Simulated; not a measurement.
**MgNbO3: what a guessed cell relaxes into**

Aim: relax a trial structure of MgNbO3 and see where it ends.

Program: an electronic-structure code. Level of theory: DFT PBE, scalar-relativistic, plane waves, PAW. These are calculated values, not measurements.

1 further run of the same task is left out (set aside as unsound or not needed).

**1. The system as given**

It takes space group P6mm (No. 183, hexagonal). Conventional cell: a = 3.289 Å, b = 3.289 Å, c = 7.200 Å, α = 90.00°, β = 90.00°, γ = 120.00°. Around Mg (site symmetry 6mm) lie 6 O at 2.54 Å. Nb (site symmetry 6mm) has 6 O at 2.15 Å as nearest neighbours. O (site symmetry 2mm) is surrounded by 4 O at 1.64 Å and 2 Nb at 2.15 Å.

Structure file:

```
Mg Nb O
1.0
     3.28914    0.00000    0.00000
    -1.64457    2.84848    0.00000
     0.00000    0.00000    7.19963
Mg Nb O
1 1 3
Direct
  0.00000 0.00000 0.37619
  0.00000 0.00000 0.91523
  0.50000 0.00000 0.10743
  0.00000 0.50000 0.10743
  0.50000 0.50000 0.10743
```

Recipe of the guess: random cell by space group and Wyckoff sites (P6mm, No. 183). Lengths come from tabulated atomic sizes and are only a guess.

**2. The guess as it stands, on a coarse mesh**

Contents of input.yaml:

```yaml
crystal:
  lattice:
    - [3.28913681, 0.0, 0.0]
    - [-1.64456841, 2.84847604, 0.0]
    - [0.0, 0.0, 7.19963006]
  atoms:
    - { symbol: Mg, position: [0.0, 0.0, 0.37619251] }
    - { symbol: Nb, position: [0.0, 0.0, 0.91522679] }
    - { symbol: O, position: [0.5, 0.0, 0.10743376] }
    - { symbol: O, position: [0.0, 0.5, 0.10743376] }
    - { symbol: O, position: [0.5, 0.5, 0.10743376] }
basis:
  ecutwfc: 420
kpoints:
  mp_grid: { grid: [6, 6, 4] }
hamiltonian:
  xc: pbe
scf:
  occupations: { method: gaussian, width: 0.1 }
  lower_state_search: "off"
output:
  forces: true
  stress: true
  eigenvalues: true
```

Started as:

```bash
$ dft run input.yaml --threads 1 --pin off --max-ram 2560MiB --backend cpu --events-out ev --progress --plain --runs-dir out
```

Standard output, shortened:

```text
Warning: RAYON_NUM_THREADS=1 ignored (pool sized by the plan → 1); use --threads N
[...]
Pseudopotentials: kind: paw
Pseudopotential: Mg, paw, valence charge 10, recommended cutoff 420 eV (normal), Mg.paw
Pseudopotential: Nb, paw, valence charge 13, recommended cutoff 420 eV (normal), Nb.paw
Pseudopotential: O, paw, valence charge 6, recommended cutoff 420 eV (normal), O.paw
Functional definition: PBE
[...]
Crystal: 5 atoms, lattice volume = 67.454 Å³
Basis set: ecut = 420 eV, 1345 PW (Γ), exchange–correlation on 48×48×100 points (8 copies of the dense FFT grid, shifted against one another)
Bands: 26, of which v1, the nominal top of the filled ones, is band 21 counted from 1 (20 counted from 0)
Symmetry: 12 space group operations
[...]
SCF converged after 7 iterations
Free energy (F): -8163.113615 eV
[...]
E sigma→0 (E₀):  -8163.106309 eV
Entropy (-TS):   -0.014613 eV (-2.923 meV/atom)
Fermi energy:    9.924220 eV
[...]
--- Forces (eV/Å), atoms counted from 1 ---
  atom   1  Mg     0.00000000    -0.00000000     1.03322007
  atom   2  Nb     0.00000000     0.00000000    -2.49881503
  atom   3  O     -0.00000000     0.00000000     0.48853535
  atom   4  O      0.00000000     0.00000000     0.48853535
  atom   5  O      0.00000000    -0.00000000     0.48853535
[...]
--- Stress (GPa, compression-positive) ---
       73.263752      -0.000000       0.000000
       -0.000000      73.263752       0.000000
        0.000000       0.000000       4.209243
  P = ⅓ Tr σ = 50.2456 GPa (502.456 kbar)
--- Band table (eV; the first three rows and the last of 21) ---
[... band rows left out ...]
[...]
```

Wall time 3.4 s (1 thread of Intel Xeon Platinum 8488C (Sapphire Rapids), shared host); peak memory 0.41 GiB.

Read-out: pressure 50.2 GPa, largest force 2.50 eV/Å, gap on this mesh none (metal). A cheap, loose relaxation comes first.

(Part 1 of 3 ends here.)
